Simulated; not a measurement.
# Pd3S2: a trial structure relaxed, part 2 of 2

Aim: relax Pd3S2 from this start, A-type sesquioxide type (P-3m1, No. 164), and see where it ends.

DFT PBE, scalar-relativistic, plane waves, PAW.

### 4 Relaxing cell and atoms

The input, input.yaml:

```yaml
crystal:
  lattice:
    - [4.1808694483, 0.0, 0.0]
    - [-2.0904347242, 3.6207391521, 0.0]
    - [0.0, 0.0, 5.3340991338]
  atoms:
    - { symbol: Pd, position: [0.0, 0.0, 0.0] }
    - { symbol: Pd, position: [0.3333333333, 0.6666666667, 0.6542475635] }
    - { symbol: Pd, position: [0.6666666667, 0.3333333333, 0.3457524365] }
    - { symbol: S, position: [0.3333333333, 0.6666666667, 0.2051795544] }
    - { symbol: S, position: [0.6666666667, 0.3333333333, 0.7948204456] }
basis:
  ecutwfc: 420
kpoints:
  mp_grid: { grid: [12, 12, 8] }
hamiltonian:
  xc: pbe
scf:
  occupations: { method: gaussian, width: 0.1 }
output:
  forces: true
  stress: true
  eigenvalues: true
  write_density: true
  write_potential: true
  elf: true
  volumetric_format: npy
relax:
  adjacent_minimum: "off"
  f_tol: 0.01
  max_steps: 80
  cell: { stress_tol: 0.05 }
```

Run with:

```sh
$ dft run input.yaml --threads 1 --pin off --max-ram 2560MiB --backend cpu --events-out ev --progress --plain --runs-dir out
```

Log:

```text
Warning: RAYON_NUM_THREADS=1 ignored (pool sized by the plan → 1); use --threads N
Engine: dft, aarch64-unknown-linux-gnu
Pseudopotentials: kind: paw
Pseudopotential: Pd, paw, valence charge 18, recommended cutoff 420 eV (normal), Pd.paw
Pseudopotential: S, paw, valence charge 6, recommended cutoff 420 eV (normal), S.paw
Functional definition: PBE
  parameter kappa = 0.804
  parameter beta = 0.06672455060314922
  exchange = pbe_x(kappa = kappa, mu = beta*pi^2/3)
  correlation = pbe_c(beta = beta)
Crystal: 5 atoms, lattice volume = 80.747 Å³
Basis set: ecut = 420 eV, 1583 PW (Γ), exchange–correlation on 60×60×72 points (8 copies of the dense FFT grid, shifted against one another)
Bands: 40, of which v1, the nominal top of the filled ones, is band 33 counted from 1 (32 counted from 0)
Symmetry: 12 space group operations
Space group: P-3m1 (ITA 164), of the structure as read, at distance tolerance 4.3e-5 Å
k-points: 131 of 1152
Non-local potential: Pd, projectors of the file, l = 0: 2, l = 1: 2, l = 2: 2, l = 3: 1
Non-local potential: S, projectors of the file, l = 0: 2, l = 1: 2, l = 2: 2
PAW form: soft (Blöchl's): semilocal exchange-correlation on the pseudo side does not see the compensation charge
PAW one-centre angular grid: Pd, 590 points (default); XC on 64 Gauss nodes
PAW one-centre angular grid: S, 110 points (default); XC on 64 Gauss nodes
Initial density: superposition of atomic densities (neutral atoms: chi_scale 0, normalization atom), corrected by the library's trained network
Initial wavefunctions: pseudopotential atomic-orbital guess
Functional: x = pbe(κ = 0.804, μ = 0.2195149727645171), c = pbe(β = 0.06672455060314922)
SCF iter   1: F=—  HF=-22722.917030 eV  |F-HF|=—  |Δ(HF+E_count)|=         —  Δρ=8.06e-3  dr2=6.24e-2  ethr=1.77e-3  ⟨swp⟩=5.7  Hψ=20491  notcnv=0  defer=20
preconditioner: auto → LDOS  [metal: Δε(μ)=0.016 eV  Ē_g=8.199 eV  σ=0.100 eV  W_gap=0.09  n_scr=22 (ndim 8)  ℏωp=26.8 eV  f_vac=0.024  D(μ)=3.11/eV (n_scr^D=22)  β→1.0]
SCF iter   2: F=—  HF=-22722.912961 eV  |F-HF|=—  |Δ(HF+E_count)|=   4.07e-3  Δρ=4.81e-3  dr2=1.92e-2  ethr=9.45e-5  ⟨swp⟩=2.0  Hψ=9080  notcnv=0  defer=138
SCF iter   3: F=—  HF=-22722.908969 eV  |F-HF|=—  |Δ(HF+E_count)|=   3.99e-3  Δρ=7.93e-4  dr2=1.01e-3  ethr=2.90e-5  ⟨swp⟩=2.0  Hψ=7473  notcnv=0  defer=138
SCF iter   4: F=—  HF=-22722.908793 eV  |F-HF|=—  |Δ(HF+E_count)|=   1.76e-4  Δρ=3.11e-4  dr2=1.05e-4  ethr=1.53e-6  ⟨swp⟩=2.0  Hψ=7519  notcnv=0  defer=138
SCF iter   5: F=—  HF=-22722.908781 eV  |F-HF|=—  |Δ(HF+E_count)|=   1.22e-5  Δρ=5.82e-5  dr2=3.94e-6  ethr=1.58e-7  ⟨swp⟩=2.0  Hψ=7480  notcnv=0  defer=138
SCF iter   6: F=—  HF=-22722.908710 eV  |F-HF|=—  |Δ(HF+E_count)|=   7.08e-5  Δρ=1.76e-5  dr2=5.02e-7  ethr=5.97e-9  ⟨swp⟩=2.1  Hψ=6987  notcnv=0  defer=138
SCF iter   7: F=-22722.908710 eV  HF=-22722.908710 eV  |F-HF|=1.09e-8  |Δ(HF+E_count)|=   9.05e-9  Δρ=3.95e-6  dr2=1.39e-8  ethr=1.52e-10  ⟨swp⟩=12.7  Hψ=35529  notcnv=0
SCF 1 converged in 7 iterations: F = -22722.908710 eV  dr2 = 1.39e-8
relax step   1: F+E_penalty+E_count = -22722.90871023 eV  Δ(F+E_penalty+E_count) = +0.000e0 eV  max|allowed force component| = 4.818e-2 eV/Å  Δτ_max = 0.0000 Å  P = +0.041 GPa  Ω = 80.747 Å³  (7 SCF iters, dr2 threshold 1.00e-7 eV, accepted)
Crystal: 5 atoms, lattice volume = 80.935 Å³
Initial density: handed on by an earlier stage of this run
Initial wavefunctions: those handed on with the density
iter 1 solved again at ethr=1.46e-6 eV; its pass at ethr=3.10e-3 eV (dr2=9.64e-4 eV) is discarded
SCF iter   1: F=—  HF=-22722.910317 eV  |F-HF|=—  |Δ(HF+E_count)|=         —  Δρ=9.15e-4  dr2=8.66e-4  ethr=1.46e-6  ⟨swp⟩=2.1  Hψ=22216  notcnv=0
preconditioner: auto → LDOS  [metal: Δε(μ)=0.012 eV  Ē_g=8.185 eV  σ=0.100 eV  W_gap=0.07  n_scr=22 (ndim 8)  ℏωp=26.7 eV  f_vac=0.023  D(μ)=3.27/eV (n_scr^D=22)  β→1.0]
SCF iter   2: F=—  HF=-22722.910246 eV  |F-HF|=—  |Δ(HF+E_count)|=   7.07e-5  Δρ=3.35e-4  dr2=1.04e-4  ethr=1.31e-6  ⟨swp⟩=2.5  Hψ=7590  notcnv=0
SCF iter   3: F=—  HF=-22722.910161 eV  |F-HF|=—  |Δ(HF+E_count)|=   8.53e-5  Δρ=1.17e-4  dr2=2.14e-5  ethr=1.58e-7  ⟨swp⟩=2.0  Hψ=8039  notcnv=0
SCF iter   4: F=—  HF=-22722.910157 eV  |F-HF|=—  |Δ(HF+E_count)|=   4.29e-6  Δρ=3.80e-5  dr2=1.34e-6  ethr=3.24e-8  ⟨swp⟩=2.0  Hψ=7716  notcnv=0
SCF iter   5: F=-22722.910157 eV  HF=-22722.910157 eV  |F-HF|=5.33e-9  |Δ(HF+E_count)|=   1.43e-7  Δρ=6.42e-6  dr2=2.64e-8  ethr=6.26e-10  ⟨swp⟩=9.0  Hψ=35559  notcnv=0
SCF 2 converged in 5 iterations: F = -22722.910157 eV  dr2 = 2.64e-8
relax step   2: F+E_penalty+E_count = -22722.91015675 eV  Δ(F+E_penalty+E_count) = -1.447e-3 eV  max|allowed force component| = 2.992e-2 eV/Å  Δτ_max = 0.0077 Å  P = -0.114 GPa  Ω = 80.935 Å³  energy of the carried Pulay correction = -5.114e-5 eV  (5 SCF iters, dr2 threshold 4.13e-7 eV, accepted)
Crystal: 5 atoms, lattice volume = 80.457 Å³
Basis set: ecut = 420 eV, 1567 PW (Γ), exchange–correlation on 60×60×72 points (8 copies of the dense FFT grid, shifted against one another)
iter 1 solved again at ethr=2.98e-5 eV; its pass at ethr=3.10e-3 eV (dr2=1.97e-2 eV) is discarded
SCF iter   1: F=—  HF=-22722.911371 eV  |F-HF|=—  |Δ(HF+E_count)|=         —  Δρ=4.33e-3  dr2=2.00e-2  ethr=2.98e-5  ⟨swp⟩=1.5  Hψ=22924  notcnv=0
preconditioner: auto → LDOS  [metal: Δε(μ)=0.005 eV  Ē_g=8.255 eV  σ=0.100 eV  W_gap=0.03  n_scr=22 (ndim 8)  ℏωp=26.8 eV  f_vac=0.021  D(μ)=4.10/eV (n_scr^D=34)  β→1.0]
SCF iter   2: F=—  HF=-22722.909300 eV  |F-HF|=—  |Δ(HF+E_count)|=   2.07e-3  Δρ=1.22e-3  dr2=9.16e-4  ethr=2.98e-5  ⟨swp⟩=2.3  Hψ=7873  notcnv=0
SCF iter   3: F=—  HF=-22722.909112 eV  |F-HF|=—  |Δ(HF+E_count)|=   1.88e-4  Δρ=5.79e-4  dr2=5.75e-4  ethr=1.39e-6  ⟨swp⟩=2.0  Hψ=9107  notcnv=0
SCF iter   4: F=—  HF=-22722.909021 eV  |F-HF|=—  |Δ(HF+E_count)|=   9.09e-5  Δρ=3.47e-4  dr2=9.64e-5  ethr=8.71e-7  ⟨swp⟩=2.0  Hψ=7665  notcnv=0
SCF iter   5: F=—  HF=-22722.908999 eV  |F-HF|=—  |Δ(HF+E_count)|=   2.21e-5  Δρ=6.10e-5  dr2=5.14e-6  ethr=1.46e-7  ⟨swp⟩=2.2  Hψ=8829  notcnv=0
SCF iter   6: F=—  HF=-22722.908998 eV  |F-HF|=—  |Δ(HF+E_count)|=   9.67e-7  Δρ=2.04e-5  dr2=5.31e-7  ethr=7.79e-9  ⟨swp⟩=2.4  Hψ=7522  notcnv=0
SCF iter   7: F=-22722.908998 eV  HF=-22722.908998 eV  |F-HF|=3.32e-8  |Δ(HF+E_count)|=   9.56e-8  Δρ=6.31e-6  dr2=4.06e-8  ethr=3.09e-10  ⟨swp⟩=8.9  Hψ=33884  notcnv=0
SCF 3 converged in 7 iterations: F = -22722.908998 eV  dr2 = 4.06e-8
relax step   3: F+E_penalty+E_count = -22722.90899812 eV  Δ(F+E_penalty+E_count) = +1.159e-3 eV  max|allowed force component| = 3.436e-2 eV/Å  Δτ_max = 0.0339 Å  P = +1.290 GPa  Ω = 80.457 Å³  energy of the carried Pulay correction = +7.912e-5 eV  (7 SCF iters, dr2 threshold 2.04e-7 eV, rejected (line search))
[... 14 lines left out ...]
relax step   4: F+E_penalty+E_count = -22722.91208386 eV  Δ(F+E_penalty+E_count) = -1.927e-3 eV  max|allowed force component| = 2.406e-2 eV/Å  Δτ_max = 0.0139 Å  P = -0.214 GPa  Ω = 81.161 Å³  energy of the carried Pulay correction = -1.124e-4 eV  (9 SCF iters, accepted)
[... 10 lines left out ...]
relax step   5: F+E_penalty+E_count = -22722.91225748 eV  Δ(F+E_penalty+E_count) = -1.736e-4 eV  max|allowed force component| = 5.137e-2 eV/Å  Δτ_max = 0.0170 Å  P = +0.256 GPa  Ω = 81.092 Å³  energy of the carried Pulay correction = -9.368e-5 eV  (6 SCF iters, dr2 threshold 1.74e-7 eV, accepted)
[... 9 lines left out ...]
relax step   6: F+E_penalty+E_count = -22722.91266924 eV  Δ(F+E_penalty+E_count) = -4.118e-4 eV  max|allowed force component| = 1.113e-3 eV/Å  Δτ_max = 0.0056 Å  P = +0.005 GPa  Ω = 81.181 Å³  energy of the carried Pulay correction = -1.178e-4 eV  (5 SCF iters, dr2 threshold 5.00e-7 eV, accepted)
Basis set: ecut = 420 eV, 1573 PW (Γ), exchange–correlation on 60×60×80 points (8 copies of the dense FFT grid, shifted against one another)
Initial wavefunctions: pseudopotential atomic-orbital guess (no wavefunctions were taken with the density)
iter 1 solved again at ethr=8.25e-8 eV; its pass at ethr=3.10e-3 eV (dr2=5.45e-5 eV) is discarded
SCF iter   1: F=—  HF=-22722.912730 eV  |F-HF|=—  |Δ(HF+E_count)|=         —  Δρ=1.57e-4  dr2=8.19e-7  ethr=8.25e-8  ⟨swp⟩=3.1  Hψ=34052  notcnv=0
preconditioner: auto → LDOS  [metal: Δε(μ)=0.002 eV  Ē_g=8.190 eV  σ=0.100 eV  W_gap=0.01  n_scr=22 (ndim 8)  ℏωp=26.7 eV  f_vac=0.022  D(μ)=3.86/eV (n_scr^D=34)  β→1.0]
SCF iter   2: F=—  HF=-22722.912776 eV  |F-HF|=—  |Δ(HF+E_count)|=   4.60e-5  Δρ=1.87e-5  dr2=1.03e-7  ethr=1.24e-9  ⟨swp⟩=2.0  Hψ=9149  notcnv=0
SCF iter   3: F=—  HF=-22722.912776 eV  |F-HF|=—  |Δ(HF+E_count)|=   7.16e-8  Δρ=4.39e-6  dr2=6.20e-9  ethr=1.56e-10  ⟨swp⟩=2.0  Hψ=9374  notcnv=0
SCF iter   4: F=—  HF=-22722.912776 eV  |F-HF|=—  |Δ(HF+E_count)|=   3.07e-8  Δρ=1.00e-6  dr2=8.46e-10  ethr=9.40e-12  ⟨swp⟩=2.0  Hψ=9163  notcnv=0
SCF iter   5: F=—  HF=-22722.912776 eV  |F-HF|=—  |Δ(HF+E_count)|=  4.44e-10  Δρ=3.93e-7  dr2=2.47e-10  ethr=1.28e-12  ⟨swp⟩=2.0  Hψ=7730  notcnv=0
SCF iter   6: F=-22722.912776 eV  HF=-22722.912776 eV  |F-HF|=2.55e-11  |Δ(HF+E_count)|=  3.64e-12  Δρ=1.76e-7  dr2=3.90e-11  ethr=1.00e-12  ⟨swp⟩=4.9  Hψ=23582  notcnv=0
SCF 7 converged in 6 iterations: F = -22722.912776 eV  dr2 = 3.90e-11
relax step   7: F+E_penalty+E_count = -22722.91277558 eV  Δ(F+E_penalty+E_count) = -1.063e-4 eV  max|allowed force component| = 9.086e-4 eV/Å  Δτ_max = 0.0000 Å  P = +0.003 GPa  Ω = 81.181 Å³  stress off target by 5.49e-3 GPa  SCF on the basis re-selected at this cell (its energy is not comparable with the rows above)  (6 SCF iters)
basis re-selected at this cell: Δ(F+E_penalty+E_count) = -1.063e-4 eV, ΔP = -0.002 GPa vs the last step (what re-selecting the basis moved, of the pressure what is left beyond the Pulay correction that the steps carried, after the strain that the cell walked since its last selection, with what the two solves' SCF thresholds leave and, on support functions, any second-order correction that the steps lacked; it is no measure of the basis error at this ecutwfc). The dense FFT grid was sized anew with the basis: this SCF ran on 30×30×40 points, the steps before it on 30×30×36, so part of this shift can come from that change (see relax.cell in the input reference). This SCF's stress stands 5.49e-3 GPa from its target on what of the cell is left free (relax.cell.stress_tol is 5.00e-2 GPa) and its largest allowed force component is 9.09e-4 eV/Å (relax.f_tol is 1.00e-2 eV/Å): within both
SCF converged after 6 iterations
Free energy (F): -22722.912776 eV
Harris-Foulkes:  -22722.912776 eV  (|F-HF|=2.55e-11)
Internal energy: -22722.893502 eV  (E = F + TS)
E sigma→0 (E₀):  -22722.903139 eV
Entropy (-TS):   -0.019273 eV (-3.855 meV/atom)
Fermi energy:    14.501289 eV
--- Per-component energies (eV) ---
  E_band       = -625.027906
  E_kinetic    = 1754.537136
  E_local      = -7071.183878  (includes V_loc(G=0)·N_el)
  E_nonlocal   = 713.937156
  E_hartree    = 2893.528239
  E_xc         = -698.299952
  E_vxc        = -807.418560  (∫ρ·V_xc dr)
  E_paw        = -12454.101878  (= ΣΔE_a)
  E_vpaw       = -1001.956835  (= ΣTr[D̂ρ^β])
  E_aug_tail   = 0.000640  (compensation charges beyond the density's cutoff)
  E_ewald      = -7861.310967
  E_smearing   = -0.019273  (= −TS)
  E_closure    = -0.000000  (closes the sum)
  Σ components = -22722.912776   (vs F -22722.912776, Δ=0.00e0)
--- Forces (eV/Å), atoms counted from 1 ---
  atom   1  Pd     0.00000000    -0.00000000     0.00000000
  atom   2  Pd     0.00000000    -0.00000000    -0.00057845
  atom   3  Pd    -0.00000000     0.00000000     0.00057845
  atom   4  S      0.00000000    -0.00000000    -0.00090863
  atom   5  S     -0.00000000     0.00000000     0.00090863
  max |Σ_I F_I| component: 1.85e-17 eV/Å
--- Stress (GPa, compression-positive) ---
        0.002314      -0.000000       0.000000
       -0.000000       0.002314       0.000000
        0.000000       0.000000       0.005485
  P = ⅓ Tr σ = 0.0034 GPa (0.034 kbar)
--- Band table (eV; the first three rows and the last of 131) ---
  k-point 0: bands = ["-69.8747", "-69.8619", "-69.5972", "-35.7823", "-35.7377", "-35.5907", "-35.5907", "-35.5428", "-35.5428", "-35.4207", "-35.4207", "-35.2165", "-0.2940", "1.0936", "8.1798", "8.5657", "8.5657", "9.2242", "9.2242", "10.3509", "10.3509", "10.4777", "11.8397", "12.4827", "12.4827", "12.5471", "12.5471", "12.7608", "12.7608", "13.1067", "13.9025", "14.7900", "14.7900", "15.3697", "15.5652", "15.5652", "17.0696", "20.4757", "20.4757", "21.6480"]
  k-point 1: bands = ["-69.8747", "-69.8619", "-69.5972", "-35.7824", "-35.7377", "-35.5909", "-35.5909", "-35.5424", "-35.5424", "-35.4208", "-35.4208", "-35.2166", "-0.2530", "1.0586", "8.0678", "8.4909", "8.4909", "9.2891", "9.2891", "10.4342", "10.4342", "10.4834", "11.7853", "12.1438", "12.1438", "12.6214", "12.6214", "12.9764", "12.9764", "13.0649", "14.0032", "14.7823", "14.7823", "15.6153", "15.6153", "15.7457", "17.0828", "20.2401", "20.2401", "21.4861"]
  k-point 2: bands = ["-69.8747", "-69.8619", "-69.5972", "-35.7826", "-35.7374", "-35.5916", "-35.5916", "-35.5415", "-35.5415", "-35.4211", "-35.4211", "-35.2167", "-0.1413", "0.9604", "7.8460", "8.3535", "8.3535", "9.4009", "9.4009", "10.3605", "10.6637", "10.6637", "11.8073", "11.8218", "11.8218", "12.4426", "12.4426", "12.9170", "13.3325", "13.3325", "14.3883", "14.7644", "14.7644", "15.7510", "15.7510", "16.5581", "17.1606", "19.7339", "19.7339", "20.9736"]
  k-point 130: bands = ["-69.8682", "-69.8682", "-69.5972", "-35.7664", "-35.7664", "-35.6017", "-35.5629", "-35.5629", "-35.5337", "-35.4220", "-35.4220", "-35.2155", "0.7965", "0.7965", "7.9290", "7.9290", "8.1506", "9.5179", "9.5179", "10.2246", "11.0105", "11.1112", "11.2822", "11.2822", "11.8057", "12.3529", "12.3529", "12.4966", "12.4966", "12.5157", "13.7948", "13.7948", "14.1400", "15.4009", "15.4009", "19.8209", "19.8209", "19.9997", "20.4553", "21.5210"]
--- Relaxed structure (6 steps of the walk, 5 accepted, 1 SCFs on fresh bases) ---
  F+E_penalty+E_count = -22722.91277558 eV   max|allowed force component| = 9.086e-4 eV/Å   (the final SCF, on the basis selected at the relaxed cell)
  cell:  # Å, volume = 81.1806 Å³
    - [4.148311468822103, 2.8642707121780496e-11, -5.072685519036655e-33]
    - [-2.0741557344358568, 3.592543114795958, 3.116716352587588e-18]
    - [-3.170164523671076e-29, 4.591569096303805e-18, 5.44727047321307]
  atoms:
    - { symbol: Pd, position: [1.8025704775743606e-34, 3.1914974209320406e-35, -6.50427910116846e-20] }
    - { symbol: Pd, position: [0.33333333333333326, 0.6666666666666666, 0.6522754555758784] }
    - { symbol: Pd, position: [0.6666666666666665, 0.3333333333333333, 0.34772454442412154] }
    - { symbol: S, position: [0.33333333333333326, 0.6666666666666666, 0.21138431984176104] }
    - { symbol: S, position: [0.6666666666666665, 0.3333333333333333, 0.7886156801582388] }
```

Run time: 3.4 min. Hardware: 1 thread of Arm Neoverse V1, shared host; peak memory 0.57 GiB.

Relaxation path:

```csv
step,energy from step 1 (eV/cell),largest force component (eV/Å),pressure (GPa),volume (Å³)
1,0.0000,0.0482,0.04,80.75
2,-0.0014,0.0299,-0.11,80.93
3,-0.0003,0.0344,1.29,80.46
4,-0.0034,0.0241,-0.21,81.16
5,-0.0035,0.0514,0.26,81.09
6,-0.0040,0.0011,0.00,81.18
7,-0.0041,0.0009,0.00,81.18
```

Step 1 is the start. Step 7 repeats the geometry before it on a plane-wave basis chosen anew for that cell, so its energy need not be comparable with the rows above. Step 3 was tried and not accepted.

|  | before | after | change |
| --- | --- | --- | --- |
| a (Å) | 4.181 | 4.148 | -0.8 % |
| b (Å) | 4.181 | 4.148 | -0.8 % |
| c (Å) | 5.334 | 5.447 | +2.1 % |
| volume (Å³/atom) | 16.15 | 16.24 | +0.5 % |
| shortest distance (Å) | 2.395 | 2.402 | +0.3 % |
| space group (0.01 Å) | P-3m1 | P-3m1 | same |

The run keeps the 12 symmetry operations of the start, so it could not have lowered the symmetry.

Density in a lattice plane of the grid's cell (edges 4.15 and 5.45 Å, at 0.333 of the third edge), which holds Pd and S.

Values in e/Å³, 12 rows by 10 columns:
```
 0.19  0.21  0.22  0.19  0.25  0.54  0.90  0.96  0.68  0.31
 0.22  0.18  0.18  0.20  0.39  0.94  0.85  0.65  1.07  0.53
 0.24  0.20  0.21  0.22  0.40  0.94  0.75  0.52  1.05  0.54
 0.21  0.24  0.25  0.21  0.28  0.59  0.98  1.04  0.74  0.34
 0.16  0.19  0.20  0.17  0.18  0.31  0.52  0.56  0.38  0.21
 0.13  0.12  0.12  0.12  0.19  0.50  1.26  1.49  0.69  0.24
 0.16  0.11  0.11  0.14  0.35  2.38  8.65  9.96  4.20  0.57
 0.21  0.17  0.17  0.19  0.46  3.82 11.91 13.15  6.56  0.80
 0.24  0.26  0.27  0.24  0.33  1.43  5.58  6.67  2.46  0.46
 0.22  0.30  0.32  0.25  0.20  0.30  0.59  0.67  0.38  0.21
 0.19  0.29  0.32  0.23  0.15  0.13  0.16  0.17  0.14  0.13
 0.18  0.28  0.30  0.21  0.16  0.20  0.28  0.30  0.22  0.16
```
Columns run along the first of these edges and rows up along the second, over one cell in 10 and 12 even steps from the bottom left corner. Atoms in the plane (fractional): Pd at (0.67, 0.35), S at (0.67, 0.79).

ELF in the same plane.

Ten even steps from '0' (0.02) to '9' (0.84):
```
111111124789998742
111111137999999973
211111258985358985
311111369961016996
211111258962026985
211111247987678974
111211135799999753
111211123467776432
111111112223332221
111111111234443211
111111112455555421
111111123565456532
122322123553235532
234443223565456532
245554222466666422
345554321234443212
234443211112221111
122222111111111111
111111111112221111
111111111356665311
```
Columns run along the first of these edges and rows up along the second, over one cell in 18 and 20 even steps from the bottom left corner. Atoms in the plane (fractional): Pd at (0.67, 0.35), S at (0.67, 0.79).

Both are smooth fields of the valence electrons: close to the nuclei they are not physical.

Outside the cores ELF peaks at 0.86 in the shell around S, 0.8 Å from S; 0.85 beside S, off the lines to its neighbours, 0.8 Å from S.

### 5 Results

This closing draws on all 2 parts. Changes of volume or cell count from the first structure of part 1.

Formation energies count from the elements, computed with the same settings in runs not shown here.

```
                          quantity                                                                       value
                              cell  a = 4.148 Å, b = 4.148 Å, c = 5.447 Å, α = 90.00°, β = 90.00°, γ = 120.00°
                       space group                                                             P-3m1 (No. 164)
                            volume                                                               16.24 Å³/atom
                   gap on the mesh                                                                none (metal)
formation energy from the elements                                                              -0.046 eV/atom
```

What this shows: The space group stayed P-3m1, and from the first guess the volume went from 16.59 to 16.24 Å³/atom. With -0.05 eV/atom it lies under the elements, which doesn't yet make it stable against other compounds of them.
